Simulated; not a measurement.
# Si2Ni: relaxing cell and atoms, part 2 of 4

The task, for Si2Ni: 4 runs in a chain (relaxing cell and atoms).

DFT r2SCAN, scalar-relativistic, plane waves, PAW.

## 3. Relaxing cell and atoms

It takes the final geometry of step 2: the cell is strained.

input.yaml reads:

```yaml
crystal:
  lattice:
    - [5.4126191896, 0.0, 0.0]
    - [0.0, 5.4126191896, 0.0]
    - [0.0, 0.0, 5.364147973]
  atoms:
    - { symbol: Ni, position: [0.0, 0.0, 0.0] }
    - { symbol: Ni, position: [0.0, 0.5, 0.5] }
    - { symbol: Ni, position: [0.5, 0.0, 0.5] }
    - { symbol: Ni, position: [0.5, 0.5, 0.0] }
    - { symbol: Si, position: [0.25, 0.25, 0.25] }
    - { symbol: Si, position: [0.75, 0.75, 0.75] }
    - { symbol: Si, position: [0.25, 0.75, 0.75] }
    - { symbol: Si, position: [0.75, 0.25, 0.25] }
    - { symbol: Si, position: [0.75, 0.25, 0.75] }
    - { symbol: Si, position: [0.25, 0.75, 0.25] }
    - { symbol: Si, position: [0.75, 0.75, 0.25] }
    - { symbol: Si, position: [0.25, 0.25, 0.75] }
scf:
  occupations: { method: methfessel_paxton, width: 0.1 }
output:
  forces: true
  stress: true
  eigenvalues: true
kpoints:
  mp_grid: { grid: [10, 10, 10] }
hamiltonian:
  xc: r2scan
relax:
  f_tol: 0.005
  adjacent_minimum: "off"
  cell: { stress_tol: 0.03, fix: [a, b, angles] }
```

Started as:

```console
> dft run input.yaml --threads 4 --pin off --max-ram 10240MiB --backend cpu --events-out ev --progress --plain --runs-dir out
```

Output:

```text
Warning: RAYON_NUM_THREADS=4 ignored (pool sized by the plan → 4); use --threads N
Engine: dft, aarch64-unknown-linux-gnu
Pseudopotentials: kind: paw
Pseudopotential: Ni, paw, valence charge 18, recommended cutoff 500 eV (meta_gga), Ni.paw
Pseudopotential: Si, paw, valence charge 4, recommended cutoff 500 eV (meta_gga), Si.paw
Functional definition: r2SCAN
  parameter k0 = 0.174
  parameter k1 = 0.065
  parameter a1 = 4.9479
  exchange = r2scan_x(k0 = k0, k1 = k1, a1 = a1)
  correlation = r2scan_c
Crystal: 12 atoms, lattice volume = 157.150 Å³
Basis set: ecut = 500 eV, 3927 PW (Γ), exchange–correlation on 160×160×160 points (64 copies of the dense FFT grid, shifted against one another)
Bands: 64, of which v1, the nominal top of the filled ones, is band 52 counted from 1 (51 counted from 0)
Symmetry: 64 space group operations
Space group: I4/mmm (ITA 139), of the structure as read, at distance tolerance 5.4e-5 Å
k-points: 126 of 1000
Non-local potential: Ni, projectors of the file, l = 0: 3, l = 1: 2, l = 2: 3, l = 3: 1
Non-local potential: Si, projectors of the file, l = 0: 2, l = 1: 2, l = 2: 2
PAW form: soft (Blöchl's): semilocal exchange-correlation on the pseudo side does not see the compensation charge
PAW frozen core: Ni, regenerated for the run's functional (the file was generated under x = pbe(κ = 0.804, μ = 0.2195149727645171), c = pbe(β = 0.06672455060314922))
PAW frozen core: Si, regenerated for the run's functional (the file was generated under x = pbe(κ = 0.804, μ = 0.2195149727645171), c = pbe(β = 0.06672455060314922))
PAW one-centre angular grid: Ni, 590 points (default); XC on 160 Gauss nodes
PAW one-centre angular grid: Si, 302 points (default); XC on 160 Gauss nodes
Initial density: superposition of atomic densities (neutral atoms: chi_scale 0, normalization atom), corrected by the library's trained network
Initial wavefunctions: pseudopotential atomic-orbital guess
Functional: x = r2scan, c = r2scan; τ floored in thin density (d = 2e-4 eV/Å³)
SCF iter   1: F=—  HF=-28497.629241 eV  |F-HF|=—  |Δ(HF+E_count)|=         —  Δρ=1.56e-2  dr2=3.98e-1  dr2_τ=2.80e-1  ethr=1.77e-3  ⟨swp⟩=8.1  Hψ=35011  notcnv=0  defer=15
preconditioner: auto → Kerker (q_TF=auto, 2.547 Å⁻¹)  [metal: Δε(μ)=0.008 eV  Ē_g=7.988 eV  σ=0.100 eV  W_gap=0.07  n_scr=32 (ndim 8)  ℏωp=25.1 eV  f_vac=0.000  D(μ)=3.87/eV (n_scr^D=26)]
SCF iter   2: F=—  HF=-28497.957156 eV  |F-HF|=—  |Δ(HF+E_count)|=   3.28e-1  S|Δr|=    0.00e0  Δρ=1.90e-2  dr2=3.09e-1  dr2_τ=2.21e-3  ethr=3.82e-4  ⟨swp⟩=2.1  Hψ=14869  notcnv=0  defer=567
SCF iter   3: F=—  HF=-28497.914466 eV  |F-HF|=—  |Δ(HF+E_count)|=   4.27e-2  S|Δr|=    0.00e0  Δρ=4.39e-3  dr2=3.87e-2  dr2_τ=1.32e-4  ethr=2.97e-4  ⟨swp⟩=2.0  Hψ=11461  notcnv=0  defer=567
SCF iter   4: F=—  HF=-28497.909172 eV  |F-HF|=—  |Δ(HF+E_count)|=   5.29e-3  S|Δr|=    0.00e0  Δρ=2.01e-3  dr2=4.11e-3  dr2_τ=3.67e-5  ethr=3.72e-5  ⟨swp⟩=2.5  Hψ=12857  notcnv=0  defer=567
SCF iter   5: F=—  HF=-28497.909373 eV  |F-HF|=—  |Δ(HF+E_count)|=   2.02e-4  S|Δr|=    0.00e0  Δρ=1.54e-3  dr2=2.54e-3  dr2_τ=4.23e-5  ethr=3.95e-6  ⟨swp⟩=2.3  Hψ=13370  notcnv=0  defer=567
SCF iter   6: F=—  HF=-28497.909160 eV  |F-HF|=—  |Δ(HF+E_count)|=   2.14e-4  S|Δr|=    0.00e0  Δρ=3.61e-4  dr2=1.25e-4  dr2_τ=8.59e-7  ethr=2.44e-6  ⟨swp⟩=2.0  Hψ=9956  notcnv=0  defer=567
SCF iter   7: F=—  HF=-28497.909188 eV  |F-HF|=—  |Δ(HF+E_count)|=   2.81e-5  S|Δr|=    0.00e0  Δρ=7.80e-5  dr2=1.20e-5  dr2_τ=8.49e-8  ethr=1.20e-7  ⟨swp⟩=2.3  Hψ=11737  notcnv=0  defer=567
SCF iter   8: F=—  HF=-28497.909186 eV  |F-HF|=—  |Δ(HF+E_count)|=   1.47e-6  S|Δr|=    0.00e0  Δρ=5.09e-5  dr2=3.31e-6  dr2_τ=1.56e-8  ethr=1.15e-8  ⟨swp⟩=2.4  Hψ=13166  notcnv=0  defer=567
SCF iter   9: F=-28497.909186 eV  HF=-28497.909186 eV  |F-HF|=4.91e-9  |Δ(HF+E_count)|=   2.88e-7  S|Δr|=    0.00e0  Δρ=4.16e-6  dr2=1.59e-8  dr2_τ=4.16e-10  ethr=9.62e-11  ⟨swp⟩=11.0  Hψ=41822  notcnv=0
SCF 1 converged in 9 iterations: F = -28497.909186 eV  dr2 = 1.59e-8
relax step   1: F+E_penalty+E_count = -28497.90918599 eV  Δ(F+E_penalty+E_count) = +0.000e0 eV  max|allowed force component| = 1.373e-17 eV/Å  Δτ_max = 0.0000 Å  P = -0.970 GPa  Ω = 157.150 Å³  fix = [a, b, alpha, beta, gamma]  reactions: a -1.125, b -1.125 GPa  (9 SCF iters, dr2 threshold 1.00e-7 eV, accepted)
Crystal: 12 atoms, lattice volume = 156.914 Å³
Initial density: handed on by an earlier stage of this run
Initial wavefunctions: those handed on with the density
iter 1 solved again at ethr=5.67e-8 eV; its pass at ethr=3.10e-3 eV (dr2=5.90e-5 eV) is discarded
SCF iter   1: F=—  HF=-28497.909847 eV  |F-HF|=—  |Δ(HF+E_count)|=         —  Δρ=2.19e-4  dr2=4.56e-5  dr2_τ=1.50e-4  ethr=5.67e-8  ⟨swp⟩=3.4  Hψ=39655  notcnv=0
preconditioner: auto → Kerker (q_TF=auto, 2.548 Å⁻¹)  [metal: Δε(μ)=0.028 eV  Ē_g=7.924 eV  σ=0.100 eV  W_gap=0.24  n_scr=32 (ndim 8)  ℏωp=25.2 eV  f_vac=0.002  D(μ)=3.34/eV (n_scr^D=18)]
SCF iter   2: F=—  HF=-28497.910040 eV  |F-HF|=—  |Δ(HF+E_count)|=   1.92e-4  S|Δr|=    0.00e0  Δρ=1.85e-4  dr2=4.60e-5  dr2_τ=2.49e-7  ethr=4.38e-8  ⟨swp⟩=2.0  Hψ=14641  notcnv=0
SCF iter   3: F=—  HF=-28497.910037 eV  |F-HF|=—  |Δ(HF+E_count)|=   2.13e-6  S|Δr|=    0.00e0  Δρ=1.44e-4  dr2=2.10e-5  dr2_τ=1.38e-7  ethr=4.38e-8  ⟨swp⟩=2.0  Hψ=10971  notcnv=0
SCF iter   4: F=—  HF=-28497.910037 eV  |F-HF|=—  |Δ(HF+E_count)|=   9.04e-7  S|Δr|=    0.00e0  Δρ=4.69e-5  dr2=3.07e-6  dr2_τ=1.88e-8  ethr=2.02e-8  ⟨swp⟩=1.6  Hψ=10050  notcnv=0
SCF iter   5: F=-28497.910037 eV  HF=-28497.910037 eV  |F-HF|=1.75e-8  |Δ(HF+E_count)|=   1.93e-9  S|Δr|=    0.00e0  Δρ=1.05e-5  dr2=2.38e-7  dr2_τ=3.00e-9  ethr=1.05e-9  ⟨swp⟩=3.5  Hψ=30934  notcnv=0
SCF 2 converged in 5 iterations: F = -28497.910037 eV  dr2 = 2.38e-7
relax step   2: F+E_penalty+E_count = -28497.91003655 eV  Δ(F+E_penalty+E_count) = -8.506e-4 eV  max|allowed force component| = 7.185e-17 eV/Å  Δτ_max = 0.0000 Å  P = -0.732 GPa  Ω = 156.914 Å³  energy of the carried Pulay correction = +9.120e-5 eV  fix = [a, b, alpha, beta, gamma]  reactions: a -0.914, b -0.914 GPa  (5 SCF iters, dr2 threshold 1.09e-6 eV, accepted)
Crystal: 12 atoms, lattice volume = 156.618 Å³
Basis set: ecut = 500 eV, 3911 PW (Γ), exchange–correlation on 160×160×160 points (64 copies of the dense FFT grid, shifted against one another)
iter 1 solved again at ethr=9.38e-8 eV; its pass at ethr=3.10e-3 eV (dr2=9.75e-5 eV) is discarded
SCF iter   1: F=—  HF=-28497.910192 eV  |F-HF|=—  |Δ(HF+E_count)|=         —  Δρ=2.76e-4  dr2=7.55e-5  dr2_τ=2.35e-4  ethr=9.38e-8  ⟨swp⟩=3.3  Hψ=38751  notcnv=0
preconditioner: auto → Kerker (q_TF=auto, 2.548 Å⁻¹)  [metal: Δε(μ)=0.006 eV  Ē_g=7.938 eV  σ=0.100 eV  W_gap=0.05  n_scr=32 (ndim 8)  ℏωp=25.2 eV  f_vac=0.002  D(μ)=3.18/eV (n_scr^D=18)]
SCF iter   2: F=—  HF=-28497.910491 eV  |F-HF|=—  |Δ(HF+E_count)|=   2.99e-4  S|Δr|=    0.00e0  Δρ=2.25e-4  dr2=7.13e-5  dr2_τ=4.16e-7  ethr=7.26e-8  ⟨swp⟩=2.0  Hψ=14637  notcnv=0
SCF iter   3: F=—  HF=-28497.910488 eV  |F-HF|=—  |Δ(HF+E_count)|=   2.59e-6  S|Δr|=    0.00e0  Δρ=1.95e-4  dr2=3.79e-5  dr2_τ=2.40e-7  ethr=6.85e-8  ⟨swp⟩=2.0  Hψ=10966  notcnv=0
SCF iter   4: F=—  HF=-28497.910486 eV  |F-HF|=—  |Δ(HF+E_count)|=   1.97e-6  S|Δr|=    0.00e0  Δρ=4.37e-5  dr2=3.39e-6  dr2_τ=4.93e-8  ethr=3.64e-8  ⟨swp⟩=2.6  Hψ=11450  notcnv=0
SCF iter   5: F=—  HF=-28497.910487 eV  |F-HF|=—  |Δ(HF+E_count)|=   1.46e-7  S|Δr|=    0.00e0  Δρ=1.37e-5  dr2=3.84e-7  dr2_τ=4.03e-9  ethr=3.26e-9  ⟨swp⟩=2.4  Hψ=13191  notcnv=0
SCF iter   6: F=-28497.910486 eV  HF=-28497.910487 eV  |F-HF|=1.88e-7  |Δ(HF+E_count)|=   6.78e-8  S|Δr|=    0.00e0  Δρ=1.44e-5  dr2=2.36e-7  dr2_τ=7.83e-10  ethr=3.25e-10  ⟨swp⟩=4.4  Hψ=28702  notcnv=0
SCF 3 converged in 6 iterations: F = -28497.910486 eV  dr2 = 2.36e-7
relax step   3: F+E_penalty+E_count = -28497.91048642 eV  Δ(F+E_penalty+E_count) = -4.499e-4 eV  max|allowed force component| = 6.635e-17 eV/Å  Δτ_max = 0.0000 Å  P = -0.433 GPa  Ω = 156.618 Å³  energy of the carried Pulay correction = +2.056e-4 eV  fix = [a, b, alpha, beta, gamma]  reactions: a -0.652, b -0.652 GPa  (6 SCF iters, dr2 threshold 3.38e-7 eV, accepted)
Initial wavefunctions: pseudopotential atomic-orbital guess (no wavefunctions were taken with the density)
iter 1 solved again at ethr=3.69e-6 eV; its pass at ethr=3.10e-3 eV (dr2=3.84e-3 eV) is discarded
SCF iter   1: F=—  HF=-28497.910290 eV  |F-HF|=—  |Δ(HF+E_count)|=         —  Δρ=1.71e-5  dr2=2.96e-7  dr2_τ=5.20e-8  ethr=3.69e-6  ⟨swp⟩=3.0  Hψ=52330  notcnv=0
eigensolver tolerance schedule: the retry pair's looser diagonalisation over-reported the residual by 12957.85 of it (diagonalisation noise at an unbounded share of the residual, at the tolerance the schedule requests for it); recorded, not acted on — ethr = c·dr2/N_el stays at c = 1.0e-1
preconditioner: auto → Kerker (q_TF=auto, 2.548 Å⁻¹)  [metal: Δε(μ)=0.006 eV  Ē_g=7.937 eV  σ=0.100 eV  W_gap=0.05  n_scr=32 (ndim 8)  ℏωp=25.2 eV  f_vac=0.002  D(μ)=3.19/eV (n_scr^D=18)]
SCF iter   2: F=—  HF=-28497.910293 eV  |F-HF|=—  |Δ(HF+E_count)|=   2.79e-6  S|Δr|=    0.00e0  Δρ=4.33e-6  dr2=2.34e-8  dr2_τ=5.03e-9  ethr=2.85e-10  ⟨swp⟩=3.2  Hψ=20539  notcnv=0
SCF iter   3: F=—  HF=-28497.910293 eV  |F-HF|=—  |Δ(HF+E_count)|=   1.22e-8  S|Δr|=    0.00e0  Δρ=1.51e-5  dr2=2.28e-7  dr2_τ=9.46e-10  ethr=2.25e-11  ⟨swp⟩=2.0  Hψ=14686  notcnv=0
SCF iter   4: F=—  HF=-28497.910293 eV  |F-HF|=—  |Δ(HF+E_count)|=   2.25e-8  S|Δr|=    0.00e0  Δρ=5.03e-6  dr2=2.62e-8  dr2_τ=2.67e-9  ethr=2.25e-11  ⟨swp⟩=2.0  Hψ=14654  notcnv=0
SCF iter   5: F=—  HF=-28497.910293 eV  |F-HF|=—  |Δ(HF+E_count)|=  8.37e-11  S|Δr|=    0.00e0  Δρ=1.57e-6  dr2=4.18e-9  dr2_τ=1.70e-10  ethr=2.25e-11  ⟨swp⟩=1.0  Hψ=8064  notcnv=0
SCF iter   6: F=—  HF=-28497.910293 eV  |F-HF|=—  |Δ(HF+E_count)|=  8.37e-11  S|Δr|=    0.00e0  Δρ=1.09e-6  dr2=9.02e-10  dr2_τ=5.67e-11  ethr=4.02e-12  ⟨swp⟩=2.3  Hψ=11626  notcnv=0
SCF iter   7: F=—  HF=-28497.910293 eV  |F-HF|=—  |Δ(HF+E_count)|=  4.73e-11  S|Δr|=    0.00e0  Δρ=4.73e-7  dr2=1.60e-10  dr2_τ=4.35e-12  ethr=1.00e-12  ⟨swp⟩=1.0  Hψ=8064  notcnv=0
SCF iter   8: F=-28497.910293 eV  HF=-28497.910293 eV  |F-HF|=1.82e-11  |Δ(HF+E_count)|=  4.00e-11  S|Δr|=    0.00e0  Δρ=1.02e-7  dr2=4.61e-12  dr2_τ=1.06e-12  ethr=1.00e-12  ⟨swp⟩=4.6  Hψ=31313  notcnv=0
the search or the solves at the SCF's close seem to have found levels that the self-consistency loop had missed (the run counts 1). By its estimate they hold under 1e-12 electrons; where the run keeps them, the occupations were computed again with them
SCF 4 converged in 8 iterations: F = -28497.910293 eV  dr2 = 4.61e-12
relax step   4: F+E_penalty+E_count = -28497.91029284 eV  Δ(F+E_penalty+E_count) = +1.936e-4 eV  max|allowed force component| = 7.401e-17 eV/Å  Δτ_max = 0.0000 Å  P = -0.433 GPa  Ω = 156.618 Å³  fix = [a, b, alpha, beta, gamma]  reactions: a -0.652, b -0.652 GPa  stress off target by 4.63e-3 GPa on what of the cell is left free  SCF on the basis re-selected at this cell (its energy is not comparable with the rows above)  (8 SCF iters)
basis re-selected at this cell: Δ(F+E_penalty+E_count) = +1.936e-4 eV, ΔP = -0.000 GPa vs the last step (what re-selecting the basis moved, of the pressure what is left beyond the Pulay correction that the steps carried, after the strain that the cell walked since its last selection, with what the two solves' SCF thresholds leave and, on support functions, any second-order correction that the steps lacked; it is no measure of the basis error at this ecutwfc). This SCF's stress stands 4.63e-3 GPa from its target on what of the cell is left free (relax.cell.stress_tol is 3.00e-2 GPa) and its largest allowed force component is 7.40e-17 eV/Å (relax.f_tol is 5.00e-3 eV/Å): within both
SCF converged after 8 iterations
Stability not checked: this state was not tested for a lower state beside it, because cold or Methfessel-Paxton smearing, or corrected tetrahedra, fill the levels in a way that the test cannot read (fill_not_monotonic; see scf.lower_state_search)
Free energy (F): -28497.910293 eV
Harris-Foulkes:  -28497.910293 eV  (|F-HF|=1.82e-11)
Internal energy: -28497.910459 eV  (E = F + TS)
E sigma→0 (E₀):  -28497.910334 eV
Entropy (-TS):   0.000166 eV (0.014 meV/atom)
Fermi energy:    13.509057 eV
Step filling:    the computed levels leave a gap of 0.0063 eV = 0.1 smearing widths at the electron count; against every level under it full and every level over it empty, smearing changes F+E_penalty+E_count by +0.407 meV and its σ→0 estimate by +0.365 meV
--- Per-component energies (eV) ---
  E_band       = -1470.684825
  E_kinetic    = 1483.884524
  E_local      = -19602.670150  (includes V_loc(G=0)·N_el)
  E_nonlocal   = 2724.975806
  E_hartree    = 8498.336953
  E_xc         = -744.603666
  E_vxc        = -895.977951  (∫ρ·V_xc dr)
  E_paw        = -10715.057959  (= ΣΔE_a)
  E_vpaw       = -2231.806753  (= ΣTr[D̂ρ^β])
  E_aug_tail   = 0.001077  (compensation charges beyond the density's cutoff)
  E_vtau       = 54.234422  (kinetic-family band-sum trace: ∫τ·v_τ [+ j·A + Jᵃ·Aᵃ] dr)
  E_ewald      = -10140.965307
  E_core_change = -1.811738  (= ΣΔE_core)
  E_smearing   = 0.000166  (= −TS)
  E_closure    = 0.000000  (closes the sum)
  Σ components = -28497.910293   (vs F -28497.910293, Δ=0.00e0)
--- Forces (eV/Å), atoms counted from 1 ---
  atom   1  Ni     0.00000000     0.00000000     0.00000000
  atom   2  Ni     0.00000000     0.00000000     0.00000000
  atom   3  Ni    -0.00000000    -0.00000000     0.00000000
  atom   4  Ni    -0.00000000    -0.00000000    -0.00000000
  atom   5  Si    -0.00000000    -0.00000000     0.00000000
  atom   6  Si     0.00000000     0.00000000    -0.00000000
  atom   7  Si    -0.00000000    -0.00000000     0.00000000
  atom   8  Si     0.00000000     0.00000000    -0.00000000
  atom   9  Si    -0.00000000    -0.00000000     0.00000000
  atom  10  Si     0.00000000     0.00000000    -0.00000000
  atom  11  Si    -0.00000000    -0.00000000     0.00000000
  atom  12  Si     0.00000000     0.00000000    -0.00000000
  max |Σ_I F_I| component: 2.43e-17 eV/Å
--- Stress (GPa, compression-positive) ---
       -0.651854       0.000000       0.000000
       -0.000000      -0.651854       0.000000
       -0.000000       0.000000       0.004633
  P = ⅓ Tr σ = -0.4330 GPa (-4.330 kbar)
--- Band table (eV; the first three rows and the last of 126) ---
  k-point 0: bands = ["-94.9802", "-94.9802", "-94.9802", "-94.9802", "-53.9001", "-53.8993", "-53.8993", "-53.8989", "-53.8956", "-53.8956", "-53.8949", "-53.8949", "-53.8948", "-53.8948", "-53.8944", "-53.8944", "-1.2821", "2.9301", "2.9301", "3.1190", "4.8140", "4.8140", "4.8291", "5.6571", "5.8029", "5.8029", "7.8476", "7.8916", "7.8916", "8.4556", "8.4556", "8.4641", "8.4641", "8.6021", "8.6021", "9.6060", "9.6060", "9.6209", "9.6378", "9.6378", "9.6519", "9.6519", "9.6550", "9.7079", "9.7079", "9.7442", "10.0735", "10.0773", "10.0773", "13.0409", "13.1292", "13.1292", "13.5588", "14.8928", "14.9702", "14.9702", "15.1029", "15.2663", "15.2663", "15.6489", "15.6489", "15.7898", "18.3967", "18.3967"]
  k-point 1: bands = ["-94.9802", "-94.9802", "-94.9802", "-94.9802", "-53.9001", "-53.8993", "-53.8993", "-53.8989", "-53.8956", "-53.8956", "-53.8949", "-53.8949", "-53.8949", "-53.8949", "-53.8944", "-53.8944", "-1.2286", "2.7077", "2.9729", "2.9729", "4.8634", "4.8634", "5.3033", "5.6521", "5.6521", "5.6965", "7.7694", "7.8945", "7.8945", "8.3110", "8.3110", "8.4078", "8.4078", "8.5839", "8.5839", "9.6062", "9.6062", "9.6247", "9.6316", "9.6491", "9.6491", "9.7418", "9.7418", "9.7960", "9.8558", "9.8558", "10.0620", "10.1435", "10.1435", "13.0424", "13.2380", "13.2380", "13.4849", "14.4865", "14.4865", "14.9126", "15.1418", "15.1418", "15.3411", "15.5826", "16.4981", "16.4981", "18.1062", "18.4687"]
  k-point 2: bands = ["-94.9802", "-94.9802", "-94.9802", "-94.9802", "-53.9000", "-53.8993", "-53.8993", "-53.8990", "-53.8956", "-53.8956", "-53.8949", "-53.8949", "-53.8949", "-53.8949", "-53.8945", "-53.8945", "-1.0684", "1.9824", "3.1006", "3.1006", "5.0103", "5.0103", "5.2847", "5.2847", "5.8133", "6.2038", "7.5545", "7.7499", "7.7499", "7.9045", "7.9045", "8.3010", "8.3010", "8.8516", "8.8516", "9.5308", "9.6067", "9.6067", "9.6387", "9.6387", "9.6627", "9.9515", "9.9515", "9.9613", "10.0166", "10.0166", "10.0288", "10.3852", "10.3852", "13.0474", "13.3493", "13.5708", "13.5708", "13.6193", "13.6193", "14.9416", "14.9749", "15.6484", "15.6484", "15.9487", "17.0985", "17.5457", "17.5457", "18.7114"]
  k-point 125: bands = ["-94.9802", "-94.9802", "-94.9802", "-94.9802", "-53.8995", "-53.8995", "-53.8995", "-53.8995", "-53.8952", "-53.8952", "-53.8952", "-53.8952", "-53.8946", "-53.8946", "-53.8946", "-53.8946", "2.1416", "2.1416", "2.1416", "2.1416", "2.8068", "2.8068", "2.8068", "2.8068", "8.3115", "8.3115", "8.3115", "8.3115", "8.3391", "8.3391", "8.3391", "8.3391", "9.4970", "9.4970", "9.4970", "9.4970", "9.8663", "9.8663", "9.8663", "9.8663", "9.8772", "9.8772", "9.8772", "9.8772", "11.7159", "11.7159", "11.7159", "11.7159", "11.8123", "11.8123", "11.8123", "11.8123", "15.2966", "15.2966", "15.2966", "15.2966", "15.3198", "15.3198", "15.3198", "15.3198", "15.5834", "15.5834", "15.5834", "15.5834"]
--- Relaxed structure (3 steps of the walk, 3 accepted, 1 SCFs on fresh bases) ---
  F+E_penalty+E_count = -28497.91029284 eV   max|allowed force component| = 7.401e-17 eV/Å   (the final SCF, on the basis selected at the relaxed cell)
  cell:  # Å, volume = 156.6180 Å³
    - [5.4126191896, 2.1638026599762108e-128, -3.9208678147048583e-129]
    - [2.1638026599762108e-128, 5.4126191896, 3.717322775804053e-131]
    - [-3.8857555656348156e-129, 3.6840333181262756e-131, 5.345973961125502]
  atoms:
    - { symbol: Ni, position: [-2.6756159808835222e-36, 2.3628816454555784e-36, -1.8203151348506747e-36] }
    - { symbol: Ni, position: [-2.1717662182496127e-35, 0.5, 0.49999999999999994] }
    - { symbol: Ni, position: [0.5, -6.94965189839876e-37, 0.49999999999999994] }
    - { symbol: Ni, position: [0.5, 0.5, -1.960564134004499e-36] }
    - { symbol: Si, position: [0.25, 0.25, 0.24999999999999997] }
    - { symbol: Si, position: [0.7499999999999999, 0.7499999999999999, 0.7499999999999998] }
    - { symbol: Si, position: [0.25, 0.7499999999999999, 0.7499999999999998] }
    - { symbol: Si, position: [0.7499999999999999, 0.25, 0.24999999999999997] }
    - { symbol: Si, position: [0.7499999999999999, 0.25, 0.7499999999999998] }
    - { symbol: Si, position: [0.25, 0.7499999999999999, 0.24999999999999997] }
    - { symbol: Si, position: [0.7499999999999999, 0.7499999999999999, 0.24999999999999997] }
    - { symbol: Si, position: [0.25, 0.25, 0.7499999999999998] }
```

It took 6.5 min on 4 threads of Arm Neoverse N1, shared host; peak memory 1.6 GiB.

Step by step:

| step | E - E(step 1) (eV/cell) | largest force component (eV/Å) | pressure (GPa) | volume (Å³) |
| --- | --- | --- | --- | --- |
| 1 | 0.0000 | 0.0000 | -0.97 | 157.15 |
| 2 | -0.0009 | 0.0000 | -0.73 | 156.91 |
| 3 | -0.0013 | 0.0000 | -0.43 | 156.62 |
| 4 | -0.0011 | 0.0000 | -0.43 | 156.62 |

Step 1 is the start. Step 4 repeats the geometry before it on a plane-wave basis chosen anew for that cell, so its energy need not be comparable with the rows above.

|  | before | after | change |
| --- | --- | --- | --- |
| a (Å) | 5.413 | 5.413 | 0.0 % |
| b (Å) | 5.413 | 5.413 | 0.0 % |
| c (Å) | 5.364 | 5.346 | -0.3 % |
| volume (Å³/atom) | 13.10 | 13.05 | -0.3 % |
| shortest distance (Å) | 2.337 | 2.334 | -0.1 % |
| space group (0.01 Å) | I4/mmm | I4/mmm | same |

The run keeps the 64 symmetry operations of the start, so it could not have lowered the symmetry.

(Part 2 of 4 ends here.)
